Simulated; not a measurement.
# Cu3AsS4: the cost of one run

Computed with an electronic-structure code (DFT, PBE, plane-wave PAW, default files, scalar-relativistic, unless a step's input says otherwise).

## 1. The system as given

It takes space group Pmn2_1 (No. 31, orthorhombic). Conventional cell: a = 7.365 Å, b = 6.398 Å, c = 6.121 Å, α = 90.00°, β = 90.00°, γ = 90.00°. Cu (site symmetry m) has 4 S at 2.28 to 2.30 Å as nearest neighbours. Cu (site symmetry 1) has 4 S at 2.26 to 2.29 Å as nearest neighbours. As (site symmetry m) has 4 S at 2.23 to 2.25 Å as nearest neighbours. S (site symmetry 1) has 1 As at 2.25 Å and 3 Cu at 2.27 to 2.30 Å as nearest neighbours. S (site symmetry m) is surrounded by 1 As at 2.23 Å and 3 Cu at 2.28 to 2.29 Å. S (site symmetry m) has 1 As at 2.24 Å and 3 Cu at 2.26 to 2.29 Å as nearest neighbours.

Coordinates:

```cif
data_structure
_symmetry_space_group_name_H-M 'Pmn2_1'
_symmetry_Int_Tables_number 31
_cell_length_a 7.3648
_cell_length_b 6.3979
_cell_length_c 6.1210
_cell_angle_alpha 90.000
_cell_angle_beta 90.000
_cell_angle_gamma 90.000
_cell_volume 288.42
loop_
_atom_site_label
_atom_site_type_symbol
_atom_site_symmetry_multiplicity
_atom_site_Wyckoff_symbol
_atom_site_fract_x
_atom_site_fract_y
_atom_site_fract_z
_atom_site_occupancy
Cu1 Cu 2 a 0.50000 0.83961 0.99595 1
Cu2 Cu 4 b 0.25004 0.67061 0.49254 1
As1 As 2 a 0.50000 0.16969 0.49847 1
S1 S 4 b 0.25113 0.33689 0.62225 1
S2 S 2 a 0.50000 0.84186 0.62399 1
S3 S 2 a 0.00000 0.82762 0.63213 1
```

## 2. First run, atoms as given

input.yaml reads:

```yaml
crystal:
  lattice:
    - [7.36478541, 0.0, 0.0]
    - [0.0, 6.39787561, 0.0]
    - [0.0, 0.0, 6.12100792]
  atoms:
    - { symbol: Cu, position: [0.5, 0.83961159, 0.99595289] }
    - { symbol: Cu, position: [0.2500389, 0.67060778, 0.49253929] }
    - { symbol: Cu, position: [0.7499611, 0.67060778, 0.49253929] }
    - { symbol: Cu, position: [0.7500389, 0.32939222, 0.99253929] }
    - { symbol: Cu, position: [0.0, 0.16038841, 0.49595289] }
    - { symbol: Cu, position: [0.2499611, 0.32939222, 0.99253929] }
    - { symbol: As, position: [0.5, 0.16969132, 0.49847158] }
    - { symbol: As, position: [0.0, 0.83030868, 0.99847158] }
    - { symbol: S, position: [0.25113123, 0.33689004, 0.62224757] }
    - { symbol: S, position: [0.24886877, 0.66310996, 0.12224757] }
    - { symbol: S, position: [0.75113123, 0.66310996, 0.12224757] }
    - { symbol: S, position: [0.74886877, 0.33689004, 0.62224757] }
    - { symbol: S, position: [0.5, 0.8418556, 0.62399264] }
    - { symbol: S, position: [0.0, 0.1581444, 0.12399264] }
    - { symbol: S, position: [0.0, 0.82761881, 0.63212616] }
    - { symbol: S, position: [0.5, 0.17238119, 0.13212616] }
kpoints:
  mp_grid: { grid: [4, 5, 5] }
scf:
  occupations: { method: fermi_dirac, width: 0.02 }
hamiltonian:
  xc: pbe
  pseudopotentials: { kind: paw }
output:
  forces: true
  stress: true
  populations: true
  efg:
    quadrupole_moments_barn: { Cu: -0.22, As: 0.311, S: -0.0694 }
    contact_densities: true
  write_density: true
  write_potential: true
  elf: true
  volumetric_format: npy
```

Command:

```
> dft run input.yaml --threads 1 --pin off --max-ram 2560MiB --backend cpu --events-out ev --progress --plain --runs-dir out
```

What time and memory should one allow on 1 thread of Arm Neoverse V1, shared host?

About 4.1 min, with a peak of 0.92 GiB.
